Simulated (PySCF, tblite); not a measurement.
# H₉HfNO₇Si₂, a small molecule taken as a stand-in for a surface group (hafnium silicate): infrared bands, NMR shifts, core binding energies and electronic excitations, part 3 of 3

tblite 0.8.0 and PySCF 2.14.0. Atoms count from 0, parts from 1.

### 9 NMR shieldings: LDA/def2-SVP+STO-3G

What the job is given:

```
{"job": {"kind": "nmr", "xc": "LDA", "basis": {"default": "STO-3G", "Hf": "def2-SVP"}, "pop": true, "scf": {"level_shift": 0.9, "max_cycle": 99}}, "charge": 0, "multiplicity": 1}
O      2.578731    -1.320498     1.442919
Si     2.053257    -0.558687     0.097137
O      0.789205    -1.539572    -0.470886
O      3.311281    -0.582341    -0.940950
O      1.241051     0.767018     0.312624
Hf    -0.609580    -0.007526     0.612045
O     -2.034390    -1.147257     0.110744
O     -0.359219    -0.850937     2.281368
O     -1.729245     1.596261     1.076718
Si    -2.208659     2.058230    -0.353571
N     -1.185458     0.983811    -1.412272
H      3.519300    -1.422899     1.563753
H      0.980842    -2.473252    -0.614233
H      3.291869     0.007620    -1.688043
H     -2.427420    -1.442866     0.940883
H      0.579400    -0.977685     2.453240
H     -1.818648     3.420030    -0.734428
H     -3.607103     1.761233    -0.680122
H     -1.737492     0.268345    -1.882423
H     -0.627723     1.460973    -2.114504
```

Method: GIAO LDA/STO-3G Hf:def2-SVP NMR shielding, scalar relativity only through core potentials, gas phase.

Output:

```text
final grid: 177024 points
cycle   1  E = -1192.1348374988  dE = -1.040e+01  |g| = 1.440e+00  |ddm| = 8.799e+00
cycle   2  E = -1192.8197944600  dE = -6.850e-01  |g| = 4.758e-01  |ddm| = 2.246e+00
cycle   3  E = -1192.9030921641  dE = -8.330e-02  |g| = 2.002e-01  |ddm| = 7.034e-01
cycle   4  E = -1192.9216601814  dE = -1.857e-02  |g| = 1.237e-01  |ddm| = 2.960e-01
cycle   5  E = -1192.9290691139  dE = -7.409e-03  |g| = 7.346e-02  |ddm| = 1.920e-01
cycle   6  E = -1192.9320301047  dE = -2.961e-03  |g| = 4.862e-02  |ddm| = 1.290e-01
cycle   7  E = -1192.9333956111  dE = -1.366e-03  |g| = 3.392e-02  |ddm| = 8.531e-02
cycle   8  E = -1192.9340664483  dE = -6.708e-04  |g| = 2.537e-02  |ddm| = 6.087e-02
cycle   9  E = -1192.9344326309  dE = -3.662e-04  |g| = 1.924e-02  |ddm| = 4.651e-02
cycle  10  E = -1192.9346455233  dE = -2.129e-04  |g| = 1.433e-02  |ddm| = 3.694e-02
cycle  11  E = -1192.9347641491  dE = -1.186e-04  |g| = 1.127e-02  |ddm| = 2.797e-02
cycle  12  E = -1192.9348338629  dE = -6.971e-05  |g| = 8.989e-03  |ddm| = 2.183e-02
cycle  13  E = -1192.9348770838  dE = -4.322e-05  |g| = 6.999e-03  |ddm| = 1.753e-02
cycle  14  E = -1192.9349032471  dE = -2.616e-05  |g| = 5.535e-03  |ddm| = 1.401e-02
cycle  15  E = -1192.9349194159  dE = -1.617e-05  |g| = 4.441e-03  |ddm| = 1.120e-02
cycle  16  E = -1192.9349295773  dE = -1.016e-05  |g| = 3.536e-03  |ddm| = 8.959e-03
cycle  17  E = -1192.9349360163  dE = -6.439e-06  |g| = 2.806e-03  |ddm| = 7.224e-03
cycle  18  E = -1192.9349400098  dE = -3.993e-06  |g| = 2.291e-03  |ddm| = 5.765e-03
cycle  19  E = -1192.9349426046  dE = -2.595e-06  |g| = 1.849e-03  |ddm| = 4.695e-03
cycle  20  E = -1192.9349442920  dE = -1.687e-06  |g| = 1.486e-03  |ddm| = 3.831e-03
cycle  21  E = -1192.9349453762  dE = -1.084e-06  |g| = 1.205e-03  |ddm| = 3.088e-03
cycle  22  E = -1192.9349460929  dE = -7.167e-07  |g| = 9.474e-04  |ddm| = 2.504e-03
cycle  23  E = -1192.9349465508  dE = -4.579e-07  |g| = 7.571e-04  |ddm| = 2.017e-03
cycle  24  E = -1192.9349468446  dE = -2.938e-07  |g| = 6.295e-04  |ddm| = 1.653e-03
cycle  25  E = -1192.9349470402  dE = -1.957e-07  |g| = 5.146e-04  |ddm| = 1.342e-03
cycle  26  E = -1192.9349471710  dE = -1.307e-07  |g| = 4.148e-04  |ddm| = 1.095e-03
cycle  27  E = -1192.9349472578  dE = -8.685e-08  |g| = 3.317e-04  |ddm| = 8.915e-04
cycle  28  E = -1192.9349473147  dE = -5.683e-08  |g| = 2.698e-04  |ddm| = 7.288e-04
cycle  29  E = -1192.9349473524  dE = -3.772e-08  |g| = 2.209e-04  |ddm| = 5.962e-04
cycle  30  E = -1192.9349473775  dE = -2.508e-08  |g| = 1.827e-04  |ddm| = 4.876e-04
cycle  31  E = -1192.9349473946  dE = -1.711e-08  |g| = 1.483e-04  |ddm| = 4.025e-04
cycle  32  E = -1192.9349474060  dE = -1.143e-08  |g| = 1.201e-04  |ddm| = 3.267e-04
cycle  33  E = -1192.9349474137  dE = -7.695e-09  |g| = 9.764e-05  |ddm| = 2.697e-04
cycle  34  E = -1192.9349474188  dE = -5.124e-09  |g| = 8.109e-05  |ddm| = 2.214e-04
cycle  35  E = -1192.9349474223  dE = -3.487e-09  |g| = 6.716e-05  |ddm| = 1.823e-04
cycle  36  E = -1192.9349474247  dE = -2.390e-09  |g| = 5.468e-05  |ddm| = 1.502e-04
cycle  37  E = -1192.9349474263  dE = -1.617e-09  |g| = 4.481e-05  |ddm| = 1.238e-04
cycle  38  E = -1192.9349474274  dE = -1.103e-09  |g| = 3.658e-05  |ddm| = 1.023e-04
cycle  39  E = -1192.9349474282  dE = -7.431e-10  |g| = 3.042e-05  |ddm| = 8.442e-05
level shift removed, Fock matrix diagonalised once more
converged SCF energy = -1192.9349474282

GIAO shielding tensors (ppm)
atom      isotropic    diamagn.    paramagn.     s11        s22        s33       span
  0 O      407.916     387.494      20.422    338.185    372.204    513.359    175.174
  1 Si     528.069     873.525    -345.456    477.661    514.381    592.166    114.505
  2 O      351.390     379.800     -28.410    303.055    355.981    395.136     92.081
  3 O      395.437     379.062      16.374    335.265    401.283    449.762    114.497
  4 O      211.295     390.079    -178.784      4.957    261.868    367.059    362.102
  5 Hf         nan         nan         nan        nan        nan        nan        nan
  6 O      156.428     389.476    -233.048      4.446    157.161    307.676    303.230
  7 O      125.446     393.059    -267.613    -98.512    170.714    304.136    402.647
  8 O      243.367     387.313    -143.946    -12.199    324.921    417.381    429.580
  9 Si     530.682     872.372    -341.690    490.464    547.854    553.726     63.262
 10 N      301.998     310.569      -8.571    286.484    303.679    315.832     29.348
 11 H       34.808      31.604       3.204     24.817     33.308     46.299     21.482
 12 H       33.964      31.217       2.747     23.722     33.834     44.335     20.614
 13 H       34.863      30.700       4.163     27.721     31.488     45.380     17.660
 14 H       28.719      32.651      -3.932     26.535     28.371     31.252      4.717
 15 H       27.231      35.345      -8.114     22.001     27.610     32.081     10.080
 16 H       29.545      31.280      -1.736     25.526     27.120     35.988     10.462
 17 H       29.050      30.328      -1.277     24.705     26.613     35.833     11.128
 18 H       31.015      33.160      -2.145     25.416     26.948     40.681     15.265
 19 H       33.120      32.501       0.619     26.973     30.141     42.246     15.273
```

Wall time 81 s (1 thread of Intel Xeon Platinum 8259CL at 2.50GHz, shared host); peak memory 0.84 GiB.

Despite a large level shift, the SCF converged in 39 cycles.

A minimal basis is unusable here, so the run is left out of the summary.

### 10 Comparing the runs: NMR shifts

Shifts (ppm) of some atoms, chosen among heavy atoms and hydrogens apart, with basis size and wall time:

```csv
run,H17,H16,O4,O2,O3,O0,Si1,functions,time
PBE0/def2-SVP+pcSseg-1,5.28,5.10,206.6,79.2,53.9,46.5,-70.7,261,1.9 min
WP04/def2-SVP+pcSseg-1,4.52,4.33,185.1,62.4,39.1,32.7,-90.4,261,3.3 min
PBE0/def2-SVP+IGLO-II,5.67,5.47,205.4,79.6,51.8,47.1,-72.1,332,2.6 min
```

### 11 Results

This closing draws on all 3 parts.

```
                                                    quantity                                                     value
                   strongest single infrared mode (GFN2-xTB)                                                 1134 cm⁻¹
              1H shifts against TMS (PBE0/def2-SVP+pcSseg-1)  6.27, 5.28, 5.10, 4.95, 3.30, 2.47, 2.28, 2.17, 1.25 ppm
             17O shifts against H2O (PBE0/def2-SVP+pcSseg-1)          260.5, 229.6, 206.6, 203.8, 79.2, 53.9, 46.5 ppm
            29Si shifts against TMS (PBE0/def2-SVP+pcSseg-1)                                          -47.4, -70.7 ppm
             15N shifts against NH3 (PBE0/def2-SVP+pcSseg-1)                                                  39.6 ppm
O1s binding energies, SCAN/pcX-2 (standing for 4 of 7 atoms)             O7 537.03, O4 537.01, O6 536.97, O8 536.62 eV
                             lowest singlet (B3LYP/def2-SVP)                               6.80 eV (182 nm), f = 0.002
                    brightest single state of those computed                               state 2, 6.95 eV, f = 0.031
                                              lowest triplet                                                   6.71 eV
                                    range of the shift of O4                                        185.1 to 206.6 ppm
                                                        runs         8, of which 0 failed and 1 ended on unsound input
```

In words: On relaxing, metal atoms bound new neighbours (O2–Hf5, Hf5–N10). No mode is imaginary at GFN2-xTB; the softest lies at 35 cm⁻¹. At PBE0/def2-SVP+pcSseg-1: The widest tensor belongs to O7: span 469 ppm, with a paramagnetic part of -322 ppm. O7 (oxygen bonded to Hf, H) binds its O1s electron 0.40 eV more tightly than O8 (oxygen bonded to Hf, Si). Only 4 of the 7 O atoms are covered by sound results. The first singlet state (HOMO→LUMO 0.90) lies at 6.80 eV and is weak; of the 6 states computed, the strongest absorption comes from state 2 at 6.95 eV. The lowest triplet lies 0.09 eV below the lowest singlet (triplets in Tamm-Dancoff, singlets in full TDDFT). Spin-orbit coupling, left out, mixes singlets and triplets in elements this heavy. The basis of B3LYP/def2-SVP has no diffuse functions, so Rydberg states are missing and the high states are unreliable. In ppm, O4 moves most: its shift spreads over 21.5 ppm, from 185.1 (WP04/def2-SVP+pcSseg-1) to 206.6 (PBE0/def2-SVP+pcSseg-1). Most of that comes from the computed reference, not from the atom's own shielding. Tight-binding geometries are rough for metal atoms; that holds for every run here that uses one unrelaxed. Spin-orbit coupling is left out, which matters for shieldings and couplings at and beside the heavy atoms. A capped cluster stands for the solid here, so long-range fields and strain are missing, and bands or shifts of the capping hydrogens have no counterpart in it.
